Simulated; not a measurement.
Consider an atomisation energy of CH7ClGeSi, SMILES ClC[SiH2][GeH3] (Python API).

The script, `tae.py`:
```python
# -*- coding: utf-8 -*-
from collections import Counter

import dft as az


def energy(molecule, charge=0, unpaired=0):
    calc = (
        molecule.calculation()
        .basis(gaussian="def2-TZVP")
        .functional("r2scan0")
    )
    if charge:
        calc = calc.charge(charge)
    if unpaired:
        calc = calc.spin("collinear", total=unpaired)
    report = calc.run(threads=1).report
    if report["published_state_doubts"]:
        print("  doubts:", report["published_state_doubts"])
    return report["free_energy_ev"]

mol = (
    az.Crystal.molecule()
    .atom("Cl", (-1.7669, 1.7989, 0.3148))
    .atom("C", (-1.5405, 0.0804, 0.7128))
    .atom("Si", (-0.3349, -0.6897, -0.4874))
    .atom("Ge", (1.7401, 0.3073, -0.2558))
    .atom("H", (-1.1443, -0.0123, 1.7448))
    .atom("H", (-2.5151, -0.4447, 0.6426))
    .atom("H", (-0.2157, -2.1267, -0.2008))
    .atom("H", (-0.8214, -0.5033, -1.8624))
    .atom("H", (1.6162, 1.8225, -0.5581))
    .atom("H", (2.2437, 0.1095, 1.1967))
    .atom("H", (2.7389, -0.342, -1.2473))
)

unpaired = {"Cl": 1, "C": 2, "Si": 2, "Ge": 2, "H": 1}
counts = Counter(site.symbol for site in mol.cartesian_sites)
atom_energy = {s: energy(az.Crystal.molecule().atom(s, (0, 0, 0)), 0, unpaired[s]) for s in counts}
whole = energy(mol, 0, 0)
for s, e in atom_energy.items():
    print(f"{s:2s} x{counts[s]}  {e:14.5f} eV")
print(f"CH7ClGeSi: {whole:.5f} eV")
split = sum(counts[s] * e for s, e in atom_energy.items()) - whole
print(f"atomisation energy (no zero-point term): {23.060548 * split:.1f} kcal/mol, {split / sum(counts.values()):.3f} eV an atom")
```

What does it cost to take this molecule apart into atoms?

781.0 kcal/mol from the electronic energies, without the zero-point term.

The run itself:

```console
$ python tae.py
Cl x1    -12520.40289 eV
C  x1     -1029.51733 eV
Si x1     -7873.33412 eV
Ge x1    -56514.98414 eV
H  x7       -13.60215 eV
CH7ClGeSi: -78067.31968 eV
atomisation energy (no zero-point term): 781.0 kcal/mol, 3.079 eV an atom
```

Reading the output:
- Total energies depend on the basis set; only differences at equal settings carry meaning.
- The geometry is a force-field or estimated start, not a minimum of this method, and the basis set is short of its limit. All parts are taken at fixed geometry, without zero-point energy.
- The whole script took 18 s on 1 thread of Arm Neoverse V2, with other jobs on the host, peak memory 0.54 GiB.
